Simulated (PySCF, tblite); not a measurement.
# C₃H₁₀N₂SeSi: geometry, infrared bands and NMR shifts

Wanted: the infrared bands and NMR shifts of C₃H₁₀N₂SeSi (`N[SiH2]NC1C[Se]C1`), by calculation.

The runs use tblite 0.8.0 and PySCF 2.14.0, with density-fitted response routines of our own; the level of theory stands in each step. All values are computed, except where a source is named. Atoms count from 0, in the outputs and in this text.

### 1 The starting structure

17 atoms, charge 0, multiplicity 1; geometry from: force field or distance geometry start.

Bonds of the start (Å): N0–Si1 1.80, Si1–N2 1.72, N2–C3 1.42, C3–C4 1.49, C4–Se5 1.96, Se5–C6 1.94, C6–C3 1.52, N0–H7 1.05, N0–H8 1.05, Si1–H9 1.46, Si1–H10 1.49, N2–H11 1.04, C3–H12 1.12, C4–H13 1.11, C4–H14 1.10, C6–H15 1.12, C6–H16 1.11.

### 2 Geometry optimisation with GFN2-xTB

Job settings and geometry (Å):

```
{"job": {"kind": "relax", "xc": "GFN2-xTB", "basis": "xTB"}, "charge": 0, "multiplicity": 1}
N      2.492100    -1.139900    -0.505400
Si     1.537600     0.147600     0.322500
N      0.270500     0.649800    -0.726600
C     -1.082800     0.485400    -0.324300
C     -1.608500     1.113800     0.916800
Se    -2.296500    -0.592200     1.602600
C     -1.344500    -0.987200    -0.041200
H      3.449100    -0.802600    -0.758500
H      2.023400    -1.451600    -1.394800
H      1.155200    -0.282800     1.666700
H      2.475700     1.292900     0.454000
H      0.435900     0.488800    -1.739600
H     -1.746700     0.763800    -1.178700
H     -2.483400     1.769400     0.712200
H     -0.915600     1.563600     1.641400
H     -0.388200    -1.529100     0.149900
H     -1.980300    -1.477600    -0.806900
```

On the command line:

```
$ OMP_NUM_THREADS=1 python probes_run.py task.json out
```

This one command runs all jobs of the session in turn.

**Question.** This job is followed by: GFN2-xTB harmonic vibrations, gas phase; GIAO PBE0/pcSseg-1 NMR shielding, non-relativistic, gas phase. What will the session give for the following? strongest single infrared mode (GFN2-xTB); zero-point energy (GFN2-xTB); ¹³C shifts against TMS (PBE0/pcSseg-1, means over atoms taken as alike); ¹H shifts against TMS (PBE0/pcSseg-1, means over atoms taken as alike); ¹⁵N shifts against NH3 (PBE0/pcSseg-1); ²⁹Si shifts against TMS (PBE0/pcSseg-1); ⁷⁷Se shifts against Me2Se (PBE0/pcSseg-1).

As calculated:

| quantity | value |
| --- | --- |
| strongest single infrared mode (GFN2-xTB) | 2167 cm⁻¹, 460 km/mol |
| zero-point energy (GFN2-xTB) | 81.0 kcal/mol |
| ¹³C shifts against TMS (PBE0/pcSseg-1, means over atoms taken as alike) | 54.3, 41.6 ppm |
| ¹H shifts against TMS (PBE0/pcSseg-1, means over atoms taken as alike) | 5.47, 4.11, 3.81, 3.28, 1.45, -0.03 ppm |
| ¹⁵N shifts against NH3 (PBE0/pcSseg-1) | 60.5, 7.7 ppm |
| ²⁹Si shifts against TMS (PBE0/pcSseg-1) | -43.3 ppm |
| ⁷⁷Se shifts against Me2Se (PBE0/pcSseg-1) | -30 ppm |

**Reading.** Over 144 steps the energy fell by 0.697 eV; of the close pairs, N0–Si1 changed most, 1.804 to 1.724 Å. All 45 modes are real, so the xTB geometry is a minimum. The strongest single mode, at 2167 cm⁻¹, moves mainly H9 and H10. GFN2-xTB is a fitted tight-binding method: band positions and strengths are rough. Its intensities can rank the bands wrongly. The most deshielded carbon is C3 (sp3 CH bonded to N), at 54.3 ppm: pulled downfield by the heteroatom. At PBE0/pcSseg-1: Shielding is most anisotropic at Se5 (span 1486 ppm, paramagnetic term -1210 ppm). Spin-orbit coupling is left out, which matters for shieldings and couplings at and beside the heavy atoms.

Wall times with 17 atoms in the input: PBE0/pcSseg-1 NMR shielding in PySCF, 65 s, on one thread of Arm Neoverse N1. Each time covers all that its run computed. The hosts were shared with other jobs.
